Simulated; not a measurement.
**Ba3In: a trial structure relaxed**

Where does Ba3In go from the start given, AlF3 type (R-3c, No. 167)?

Method: DFT PBE, scalar-relativistic, plane waves, PAW.

## Step 1: Starting point

The structure is trigonal, space group R-3c (No. 167). Conventional cell: a = 7.439 Å, b = 7.439 Å, c = 18.778 Å, α = 90.00°, β = 90.00°, γ = 120.00°. Ba (site symmetry 2) has 2 In at 2.71 Å as nearest neighbours. In (site symmetry -3) is surrounded by 6 Ba at 2.71 Å.

Coordinates:

```
Ba In
1.0
     3.71950    2.14745    6.25948
    -3.71950    2.14745    6.25948
     0.00000   -4.29490    6.25948
Ba In
6 2
Direct
  0.17750 0.32250 0.75000
  0.75000 0.17750 0.32250
  0.32250 0.75000 0.17750
  0.82250 0.67750 0.25000
  0.25000 0.82250 0.67750
  0.67750 0.25000 0.82250
  0.50000 0.50000 0.50000
  0.00000 0.00000 0.00000
```

## Step 2: A first look at the start

input.yaml

```yaml
crystal:
  lattice:
    - [3.7194967096, 2.1474524264, 6.2594808708]
    - [-3.7194967096, 2.1474524264, 6.2594808708]
    - [0.0, -4.294904853, 6.2594808708]
  atoms:
    - { symbol: Ba, position: [0.1775, 0.3225, 0.75] }
    - { symbol: Ba, position: [0.75, 0.1775, 0.3225] }
    - { symbol: Ba, position: [0.3225, 0.75, 0.1775] }
    - { symbol: Ba, position: [0.8225, 0.6775, 0.25] }
    - { symbol: Ba, position: [0.25, 0.8225, 0.6775] }
    - { symbol: Ba, position: [0.6775, 0.25, 0.8225] }
    - { symbol: In, position: [0.5, 0.5, 0.5] }
    - { symbol: In, position: [0.0, 0.0, 0.0] }
basis:
  ecutwfc: 420
kpoints:
  mp_grid: { grid: [3, 3, 3] }
hamiltonian:
  xc: pbe
scf:
  occupations: { method: gaussian, width: 0.1 }
  lower_state_search: "off"
output:
  forces: true
  stress: true
  eigenvalues: true
```

On the command line:

```sh
$ dft run input.yaml --threads 1 --pin off --max-ram 2560MiB --backend cpu --events-out ev --progress --plain --runs-dir out
```

Output, shortened:

```text
Warning: RAYON_NUM_THREADS=1 ignored (pool sized by the plan → 1); use --threads N
[...]
Pseudopotentials: kind: paw
Pseudopotential: Ba, paw, valence charge 10, recommended cutoff 420 eV (normal), Ba.paw
Pseudopotential: In, paw, valence charge 13, recommended cutoff 420 eV (normal), In.paw
Functional definition: PBE
[...]
Crystal: 8 atoms, lattice volume = 299.983 Å³
Basis set: ecut = 420 eV, 5901 PW (Γ), exchange–correlation on 108×108×108 points (8 copies of the dense FFT grid, shifted against one another)
Bands: 52, of which v1, the nominal top of the filled ones, is band 43 counted from 1 (42 counted from 0)
Symmetry: 12 space group operations
Space group: R-3c (ITA 167), of the structure as read, at distance tolerance 6.7e-5 Å
[...]
Entropy (-TS):   -0.062761 eV (-7.845 meV/atom)
Fermi energy:    9.812499 eV
[...]
--- Forces (eV/Å), atoms counted from 1 ---
  atom   1  Ba    -1.98805571     0.00000000     0.00000000
  atom   2  Ba     0.99402785    -1.72170675    -0.00000000
  atom   3  Ba     0.99402785     1.72170675     0.00000000
  atom   4  Ba     1.98805571    -0.00000000     0.00000000
  atom   5  Ba    -0.99402785     1.72170675     0.00000000
  atom   6  Ba    -0.99402785    -1.72170675    -0.00000000
  atom   7  In     0.00000000     0.00000000     0.00000000
  atom   8  In     0.00000000     0.00000000     0.00000000
[...]
--- Stress (GPa, compression-positive) ---
       25.918150       0.000000       0.000000
        0.000000      25.918150      -0.000000
        0.000000      -0.000000      26.263961
  P = ⅓ Tr σ = 26.0334 GPa (260.334 kbar)
--- Band table (eV; the first three rows and the last of 6) ---
[...]
```

Run time: 4.6 s. Hardware: 1 thread of Intel Xeon 6975P-C (Granite Rapids), shared host; peak memory 0.57 GiB.

From the probe: pressure 26.0 GPa, largest force 1.99 eV/Å, gap on this mesh none (metal). With stress or forces this large, a rough relaxation on a coarse mesh goes ahead of the careful one.

(Part 1 of 4 ends here.)
